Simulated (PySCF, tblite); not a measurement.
# C5H9B2ClO2: geometry, infrared bands and NMR shifts

Wanted: the infrared bands and NMR shifts of C5H9B2ClO2 (`C=CC[C@H]1COBB(Cl)O1`), by calculation.

Programs: tblite 0.8.0 and PySCF 2.14.0, with density-fitted response routines of our own. Each step states its level of theory. These are calculated values for one molecule in the gas phase, unless marked as measured. Atoms count from 0, in the outputs and in this text.

## (1) Starting geometry

19 atoms, charge 0, multiplicity 1; geometry from: force field or distance geometry start.

Bonds of the start (Å): C0–C1 1.32, C1–C2 1.51, C2–C3 1.52, C3–C4 1.57, C4–O5 1.41, O5–B6 1.47, B6–B7 1.64, B7–Cl8 1.85, B7–O9 1.48, O9–C3 1.44, C0–H10 1.09, C0–H11 1.10, C1–H12 1.10, C2–H13 1.11, C2–H14 1.12, C3–H15 1.11, C4–H16 1.12, C4–H17 1.11, B6–H18 1.18.

## (2) Geometry optimisation with GFN2-xTB

What the job is given:

```
{"job": {"kind": "relax", "xc": "GFN2-xTB", "basis": "xTB"}, "charge": 0, "multiplicity": 1}
C     -3.440600     0.073500     0.176300
C     -2.182600    -0.324900     0.199000
C     -1.050400     0.598600    -0.175400
C      0.315100    -0.064400    -0.058100
C      1.457500     0.880900    -0.584400
O      2.480900     1.146400     0.353600
B      3.030400    -0.126200     0.853400
B      1.843900    -1.088300     1.453500
Cl     2.012900    -2.931200     1.421200
O      0.510000    -0.456000     1.313800
H     -3.708000     1.084900    -0.129500
H     -4.248300    -0.609300     0.460200
H     -1.965100    -1.346800     0.528700
H     -1.086600     1.501600     0.471300
H     -1.219000     0.932100    -1.230200
H      0.287900    -0.982800    -0.682600
H      1.901600     0.452100    -1.515400
H      1.032000     1.856800    -0.898400
H      4.018700    -0.587800     0.412700
```

Launch:

```sh
OMP_NUM_THREADS=1 python probes_run.py task.json out
```

The driver reads the jobs from task.json and runs them one after another.

What it wrote:

```text
step      E/eV     max force
  0    -827.93975    2.589
  1    -828.22852    1.537
  2    -828.39365    1.584
  3    -828.48574    1.158
  4    -828.66539    0.907
  5    -828.74388    1.151
  6    -828.96111    1.247
  7    -829.08056    1.163
  8    -829.32566    1.380
  9    -829.43404    1.176
 10    -829.57193    0.820
 11    -829.66312    0.965
 12    -829.75860    1.043
 13    -829.83237    0.810
 14    -829.87741    0.586
 15    -829.90973    0.411
 16    -829.93349    0.443
 17    -829.96899    0.435
 18    -829.99736    0.508
 19    -830.02307    0.471
 20    -830.04615    0.374
 21    -830.07061    0.345
 22    -830.09538    0.341
 23    -830.11931    0.327
 24    -830.13960    0.400
 25    -830.15658    0.315
 26    -830.17067    0.295
 27    -830.18201    0.288
 28    -830.19153    0.269
 29    -830.20049    0.249
 30    -830.20848    0.214
 31    -830.21409    0.179
 32    -830.21951    0.190
 33    -830.22455    0.199
 34    -830.22865    0.184
 35    -830.23178    0.147
 36    -830.23415    0.142
 37    -830.23650    0.133
 38    -830.23848    0.111
 39    -830.24008    0.090
 40    -830.24142    0.084
 41    -830.24276    0.091
 42    -830.24407    0.079
 43    -830.24531    0.092
 44    -830.24656    0.092
 45    -830.24805    0.116
 46    -830.24988    0.099
 47    -830.25170    0.095
 48    -830.25316    0.086
 49    -830.25466    0.129
 50    -830.25680    0.156
 51    -830.26018    0.148
 52    -830.26530    0.172
 53    -830.27257    0.222
 54    -830.28120    0.249
 55    -830.29106    0.343
 56    -830.29873    0.366
 57    -830.30554    0.235
 58    -830.31169    0.197
 59    -830.31912    0.246
 60    -830.32642    0.230
 61    -830.33640    0.243
 62    -830.34264    0.167
 63    -830.34553    0.156
 64    -830.34828    0.132
 65    -830.34975    0.158
 66    -830.35232    0.098
 67    -830.35423    0.092
 68    -830.35586    0.111
 69    -830.35859    0.134
 70    -830.36162    0.118
 71    -830.36434    0.098
 72    -830.36623    0.097
 73    -830.36803    0.105
 74    -830.37021    0.113
 75    -830.37244    0.096
 76    -830.37452    0.112
 77    -830.37669    0.121
 78    -830.37895    0.121
 79    -830.38108    0.104
 80    -830.38271    0.083
 81    -830.38373    0.072
 82    -830.38449    0.070
 83    -830.38539    0.056
 84    -830.38603    0.050
 85    -830.38648    0.048
 86    -830.38685    0.043
 87    -830.38723    0.042
 88    -830.38758    0.037
 89    -830.38783    0.033
 90    -830.38802    0.033
 91    -830.38827    0.038
 92    -830.38862    0.047
 93    -830.38900    0.048
 94    -830.38932    0.053
 95    -830.38958    0.051
 96    -830.38993    0.048
 97    -830.39047    0.059
 98    -830.39124    0.078
 99    -830.39212    0.083
100    -830.39308    0.071
101    -830.39430    0.090
102    -830.39602    0.092
103    -830.39836    0.120
104    -830.40088    0.114
105    -830.39650    0.405
106    -830.40370    0.091
107    -830.40475    0.076
108    -830.40668    0.318
109    -830.40816    0.187
110    -830.40868    0.074
111    -830.40944    0.065
112    -830.41001    0.069
113    -830.41050    0.056
114    -830.41118    0.052
115    -830.41174    0.048
116    -830.41233    0.047
117    -830.41272    0.047
118    -830.41302    0.033
119    -830.41319    0.046
120    -830.41327    0.030
121    -830.41337    0.018
122    -830.41344    0.018
123    -830.41350    0.017
124    -830.41359    0.019
125    -830.41368    0.019
126    -830.41377    0.021
127    -830.41384    0.020
128    -830.41390    0.017
129    -830.41394    0.013
130    -830.41399    0.014
131    -830.41401    0.012
132    -830.41403    0.008
```

Along the way: (not every step is listed)

```tsv
step	energy from step 0 (eV)	largest force (eV/Å)
0	0.0000	2.5889
1	-0.2888	1.5365
2	-0.4539	1.5837
3	-0.5460	1.1585
4	-0.7256	0.9074
5	-0.8041	1.1512
6	-1.0214	1.2466
7	-1.1408	1.1630
8	-1.3859	1.3796
19	-2.0833	0.4713
30	-2.2687	0.2139
41	-2.3030	0.0914
52	-2.3256	0.1716
63	-2.4058	0.1564
74	-2.4305	0.1127
85	-2.4467	0.0476
96	-2.4502	0.0481
107	-2.4650	0.0761
118	-2.4733	0.0332
127	-2.4741	0.0195
128	-2.4742	0.0166
129	-2.4742	0.0128
130	-2.4742	0.0136
131	-2.4743	0.0119
132	-2.4743	0.0079
```

Close pairs (by a distance rule), those that changed most:

```tsv
bond	before (Å)	after (Å)	change (Å)
O5–B6	1.474	1.339	-0.134
B7–O9	1.483	1.349	-0.133
B7–Cl8	1.851	1.737	-0.114
B6–B7	1.641	1.695	+0.054
C3–C4	1.573	1.534	-0.040
C2–H14	1.119	1.091	-0.028
C4–H16	1.117	1.094	-0.023
C3–O9	1.440	1.418	-0.022
```

The final coordinates are the input of the step that follows.

## (3) Harmonic vibrations with GFN2-xTB

What the job is given:

```
{"job": {"kind": "ir", "xc": "GFN2-xTB", "basis": "xTB"}, "charge": 0, "multiplicity": 1}
C     -3.300060    -0.245387    -0.359567
C     -2.207174    -0.204887     0.377750
C     -1.077008     0.751440     0.155615
C      0.241112    -0.000688    -0.077576
C      1.354693     0.959867    -0.513565
O      2.602269     0.315091    -0.679283
B      2.995493    -0.658795     0.152045
B      1.864271    -1.056588     1.349838
Cl     2.071009    -1.830352     2.890834
O      0.589582    -0.679896     1.116898
H     -3.456196     0.433797    -1.182392
H     -4.090440    -0.950366    -0.168762
H     -2.063547    -0.892921     1.198987
H     -0.954076     1.379284     1.041973
H     -1.283117     1.391314    -0.703529
H      0.099670    -0.757945    -0.863585
H      1.095754     1.412711    -1.475130
H      1.465379     1.753058     0.236761
H      4.042582    -1.109485    -0.127670
```

What it wrote:

```text
mode    cm-1     km/mol
  1      47.4      0.52
  2      57.9      0.11
  3     103.7      0.72
  4     122.2      0.20
  5     145.0      1.80
  6     211.0     12.14
  7     247.5      1.20
  8     316.8      0.20
  9     338.6      3.12
 10     378.0      2.75
 11     433.8      2.67
 12     452.4      1.66
 13     487.9      4.16
 14     523.4      5.38
 15     646.5      3.77
 16     718.6     14.97
 17     733.4     30.29
 18     844.3     40.03
 19     892.0     32.63
 20     903.0     24.17
 21     920.3     30.33
 22     935.6     78.54
 23     963.1      1.03
 24    1020.0     25.05
 25    1035.5     10.32
 26    1067.6     13.14
 27    1084.6     10.20
 28    1101.5     49.09
 29    1145.1      9.12
 30    1184.0     17.88
 31    1195.0    157.17
 32    1222.8      8.05
 33    1233.9     57.34
 34    1268.1     93.65
 35    1278.2     95.42
 36    1314.5     12.86
 37    1322.2      6.67
 38    1339.9     53.23
 39    1414.1      1.97
 40    1450.4      0.19
 41    1459.0      6.50
 42    1721.0     12.34
 43    2614.5    148.71
 44    2872.7     30.41
 45    2911.9     37.92
 46    2956.8     20.67
 47    2966.1     27.45
 48    2992.4     35.16
 49    3077.7     12.38
 50    3096.7     32.51
 51    3131.0     38.61
```

Which atoms move in the most intense modes:

```tsv
cm⁻¹	km/mol	atoms
936	78.5	C4 21 %, B7 20 %, H16 12 %, O9 11 %
1102	49.1	H18 28 %, O5 19 %, C4 15 %, C3 10 %
1195	157.2	B7 32 %, O9 28 %
1234	57.3	H15 29 %, H14 24 %
1268	93.7	H12 32 %, H17 12 %, B6 10 %
1278	95.4	H12 26 %, H15 16 %, B6 15 %, O5 11 %
1340	53.2	H16 28 %, H17 24 %, O5 13 %, B6 12 %
2614	148.7	H18 92 %
```

## (4) Shielding tensors: PBE0/pcSseg-1

Settings changed since step 3:

```diff
@@ -1,2 +1,2 @@
-{"job": {"kind": "ir", "xc": "GFN2-xTB", "basis": "xTB"}, "charge": 0, "multiplicity": 1}
+{"job": {"kind": "nmr", "xc": "PBE0", "basis": "pcSseg-1"}, "charge": 0, "multiplicity": 1}
 C     -3.300060    -0.245387    -0.359567
```

Level: GIAO PBE0/pcSseg-1 NMR shielding, non-relativistic, gas phase.

What it wrote:

```text
coarse grid: 16984 points
cycle   1  E = -855.5050738537  dE =  1.508e+00  |g| = 7.895e-01  |ddm| = 3.927e+00
cycle   2  E = -855.3307858749  dE =  1.743e-01  |g| = 1.263e+00  |ddm| = 1.464e+00
cycle   3  E = -855.6210703211  dE = -2.903e-01  |g| = 1.403e-01  |ddm| = 9.863e-01
cycle   4  E = -855.6250401527  dE = -3.970e-03  |g| = 4.373e-02  |ddm| = 1.504e-01
cycle   5  E = -855.6254586641  dE = -4.185e-04  |g| = 1.262e-02  |ddm| = 4.644e-02
cycle   6  E = -855.6254942271  dE = -3.556e-05  |g| = 5.070e-03  |ddm| = 1.503e-02
cycle   7  E = -855.6255000889  dE = -5.862e-06  |g| = 1.465e-03  |ddm| = 4.987e-03
final grid: 160968 points
cycle   8  E = -855.7029450798  dE = -4.753e-05  |g| = 1.373e-02  |ddm| = 3.162e-02
cycle   9  E = -855.7028950693  dE =  5.001e-05  |g| = 2.165e-02  |ddm| = 2.263e-02
cycle  10  E = -855.7029811695  dE = -8.610e-05  |g| = 1.987e-03  |ddm| = 1.451e-02
cycle  11  E = -855.7029820493  dE = -8.798e-07  |g| = 2.718e-04  |ddm| = 1.865e-03
cycle  12  E = -855.7029820637  dE = -1.440e-08  |g| = 8.938e-05  |ddm| = 3.099e-04
cycle  13  E = -855.7029820651  dE = -1.354e-09  |g| = 4.393e-05  |ddm| = 9.803e-05
cycle  14  E = -855.7029820654  dE = -3.470e-10  |g| = 1.069e-05  |ddm| = 3.772e-05
converged SCF energy = -855.7029820654

GIAO shielding tensors (ppm)
atom      isotropic    diamagn.    paramagn.     s11        s22        s33       span
  0 C       63.908     252.803    -188.895    -47.937     82.587    157.074    205.011
  1 C       42.998     254.856    -211.858    -83.435     45.912    166.516    249.951
  2 C      144.110     248.378    -104.267    132.598    142.663    157.070     24.472
  3 C      106.002     250.745    -144.743     88.428    103.367    126.211     37.783
  4 C      113.289     248.820    -135.531     93.833    100.098    145.935     52.102
  5 O       87.242     390.681    -303.439   -157.553     66.300    352.979    510.532
  6 B       52.086     196.429    -144.343      7.771     42.141    106.345     98.574
  7 B       60.724     195.819    -135.095     36.309     51.702     94.161     57.852
  8 Cl     760.680    1148.732    -388.052    461.328    897.285    923.427    462.099
  9 O      103.798     398.719    -294.921   -102.802    116.000    298.196    400.999
 10 H       26.239      30.811      -4.572     22.748     25.475     30.493      7.745
 11 H       26.235      28.106      -1.871     23.355     25.024     30.327      6.972
 12 H       24.957      31.349      -6.392     22.098     23.152     29.621      7.523
 13 H       29.331      31.494      -2.163     26.364     28.959     32.669      6.305
 14 H       29.783      33.130      -3.347     25.269     29.964     34.115      8.846
 15 H       27.514      34.140      -6.626     25.199     26.217     31.127      5.927
 16 H       27.342      30.975      -3.634     22.738     28.557     30.730      7.993
 17 H       27.703      31.330      -3.628     23.808     28.455     30.844      7.036
 18 H       26.401      28.698      -2.297     25.069     26.537     27.598      2.529
```

Run time: 26 s. Hardware: 1 thread of AMD EPYC 9B45, shared host; peak memory 1.1 GiB.

The references, computed at this level on geometries of the same kind, shield at (ppm): ¹H TMS 31.72, ¹³C TMS 186.9, ¹⁷O H2O 336.1, ¹¹B BF3·OEt2 100.1, ³⁵Cl HCl 950. Their shielding less the atom's gives the shift. The references are single molecules in the gas phase, so shifts against H2O, NH3, PH3, H3PO4 or CFCl3 are not on the usual liquid scales and can be off by tens of ppm.

```tsv
atoms	environment	σ (ppm)	δ (ppm)	δ scaled to CDCl3
C1	alkene CH	43.0	143.9	138.6
C0	terminal =CH2 carbon	63.9	123.0	118.2
C3	sp3 CH bonded to O	106.0	80.9	77.1
C4	sp3 CH2 bonded to O	113.3	73.6	70.0
C2	allylic sp3 CH2	144.1	42.8	39.9
H12	hydrogen on an alkene CH	24.96	6.76	6.48
H11	hydrogen on a terminal =CH2 carbon	26.24	5.48	5.27
H10	hydrogen on a terminal =CH2 carbon	26.24	5.48	5.27
H18	hydrogen on a boron bonded to B, O, in a 6-membered ring	26.40	5.32	–
H16	hydrogen on an sp3 CH2 bonded to O	27.34	4.38	4.23
H15	hydrogen on an sp3 CH bonded to O	27.51	4.20	4.07
H17	hydrogen on an sp3 CH2 bonded to O	27.70	4.01	3.89
H13	hydrogen on an allylic sp3 CH2	29.33	2.39	2.36
H14	hydrogen on an allylic sp3 CH2	29.78	1.93	1.93
O5	oxygen bonded to C, B, in a 6-membered ring	87.2	248.8	–
O9	oxygen bonded to C, B, in a 6-membered ring	103.8	232.3	–
B6	boron bonded to B, O, H, in a 6-membered ring	52.1	48.0	–
B7	boron bonded to B, Cl, O, in a 6-membered ring	60.7	39.3	–
Cl8	chlorine bonded to B	761	189	–
```

The scaled column applies a straight-line fit of computed shieldings to shifts measured in CDCl3, with any fitted terms for Cl, Br or S neighbours (root-mean-square error 0.16 ppm for H, 1.9 ppm for C).

The run also stored atomic charges by several schemes (e):

```tsv
atoms	Mulliken	IAO	Hirshfeld	ESP fit
C0	-0.14	-0.32	-0.10	-0.56
C1	-0.23	-0.13	-0.04	0.16
C2	-0.14	-0.27	-0.07	-0.58
C3	-0.07	0.08	0.05	0.37
C4	0.15	-0.07	0.01	-0.04
O5	-0.46	-0.33	-0.15	-0.35
B6	0.22	0.11	0.11	0.39
B7	0.32	0.17	0.12	0.12
Cl8	-0.23	-0.07	-0.10	-0.17
O9	-0.45	-0.36	-0.15	-0.28
```

Mayer bond orders: C0–C1 1.99, C1–C2 1.04, C2–C3 1.00, C3–C4 1.03, C4–O5 0.87, O5–B6 1.25, B6–B7 0.98, B7–Cl8 1.07, B7–O9 1.22, O9–C3 0.83.

Ring of atoms C3, C4, O5, B6, B7, O9: NICS(0) 1.1, NICS(1) -1.2, NICS(1)zz 1.8 ppm (means of both faces).

## (5) What came out

| quantity | value |
| --- | --- |
| strongest single infrared mode (GFN2-xTB) | 1195 cm⁻¹, 157 km/mol |
| zero-point energy (GFN2-xTB) | 88.5 kcal/mol |
| ¹³C shifts against TMS (PBE0/pcSseg-1) | 143.9, 123.0, 80.9, 73.6, 42.8 ppm |
| ¹H shifts against TMS (PBE0/pcSseg-1) | 6.76, 5.48, 5.48, 5.32, 4.38, 4.20, 4.01, 2.39, 1.93 ppm |
| ¹⁷O shifts against H2O (PBE0/pcSseg-1) | 248.8, 232.3 ppm |
| ¹¹B shifts against BF3·OEt2 (PBE0/pcSseg-1) | 48.0, 39.3 ppm |
| ³⁵Cl shifts against HCl (PBE0/pcSseg-1) | 189 ppm |

In words: The optimisation took 132 steps and gained 2.474 eV; among the close pairs (by a distance rule), O5–B6 changed most, from 1.474 to 1.339 Å. No mode is imaginary among the 51: a minimum at this level. The strongest single mode, at 1195 cm⁻¹, is spread over many atoms; the largest shares are those of B7, O9. GFN2-xTB is a fitted tight-binding method: band positions and strengths are rough. Its intensities can rank the bands wrongly. The most deshielded carbon is C1 (alkene CH), at 143.9 ppm: an sp2 carbon of a C=C bond. H12 (hydrogen on an alkene CH) lies farthest downfield among hydrogen, at 6.76 ppm; olefinic region. At PBE0/pcSseg-1: The widest tensor belongs to O5: span 511 ppm, with a paramagnetic part of -303 ppm.
